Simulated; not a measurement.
Runs of the program on HfGe. It takes space group Pm-3m (No. 221, cubic). Conventional cell: a = 3.501 Å, b = 3.501 Å, c = 3.501 Å, α = 90.00°, β = 90.00°, γ = 90.00°. Hf (site symmetry m-3m) has 8 Ge at 3.03 Å as nearest neighbours. Ge (site symmetry m-3m) has 8 Hf at 3.03 Å as nearest neighbours. The cell was built by a generator and needn't be a form met in nature.

```tsv
task	level	potentials or basis	spin	cell	k mesh	cutoff (eV)	smearing	points for each segment of the path	gap on the mesh (eV)	pressure (GPa)	relaxed volume (Å³/atom)
atomic charges	BPBE	built-in PAW	SOC, no magnetisation	as made, not relaxed: species swapped into the ErZn type (Pm-3m, No. 221)	6 × 6 × 6	420	gaussian 0.025 eV	-	none	-12.0	-
band structure	BLYP+D4	built-in PAW	SOC, no magnetisation	as made, not relaxed: species swapped into the ErZn type (Pm-3m, No. 221)	8 × 8 × 8	420	fermi-dirac 0.1 eV	14	none	(a)	-
relaxation of cell and atoms	LDA	PseudoDojo standard (PBE files)	SOC, no magnetisation	relaxed from: as made, not relaxed: species swapped into the ErZn type (Pm-3m, No. 221)	8 × 8 × 8	1061	cold 0.01 eV	-	none	0.0	(b)
single point	PBE	built-in PAW	off	as made, not relaxed: species swapped into the ErZn type (Pm-3m, No. 221)	8 × 8 × 8	420	fermi-dirac 0.05 eV	-	none	-11.3	-
relaxation of cell and atoms	PBE+D4	built-in PAW	SOC, no magnetisation	relaxed from: as made, not relaxed: species swapped into the ErZn type (Pm-3m, No. 221)	5 × 5 × 5	420	methfessel-paxton 0.1 eV	-	-	0.0	18.43
relaxation of cell and atoms	PBE	built-in PAW	off	relaxed from: as made, not relaxed: species swapped into the ErZn type (Pm-3m, No. 221)	6 × 6 × 6	420	fermi-dirac 0.05 eV	-	-	0.0	18.76
```

Estimate the missing entries.

(a) -10.5; (b) 17.55.

Caveats: the plane-wave basis is chosen anew once the cell has moved, so the energies of steps on either side of that aren't comparable (some runs); the PAW data sets come from PBE, with cores solved anew for the run's functional, which leaves a small shift of forces and pressure (some runs); pairwise dispersion overbinds metals, which lowers pressure and volume (some runs); the volume moved by over 15 % (some runs); the potentials were made for another functional, which shifts forces and pressure (some runs).

A k mesh can miss the band edges, and rows without SOC leave out spin-orbit coupling on Ge, Hf.

A gap of «none» marks a metal or a gap under the smearing width.

The runs don't all hold the same shells in valence.

Time and hardware: 6 timed runs behind this (inputs of 2 atoms) took 1.3 s to 4.8 min of wall time each (median 33 s), on one thread of Arm Neoverse N1 or Intel Xeon at 2.3 GHz. For example: PBE single point, 1.3 s; PBE cell relaxation, 11 s; PBE+D4 cell relaxation with spin-orbit coupling, 31 s; BLYP+D4 band structure with spin-orbit coupling, 85 s; LDA cell relaxation with spin-orbit coupling, 4.8 min. Launch command of the longest: `dft run input.yaml --threads 1 --pin off --max-ram 2560MiB --backend cpu --events-out ev --progress --plain --runs-dir out`. This isn't a like-for-like benchmark. The hosts were shared with other jobs. The program was a development build.
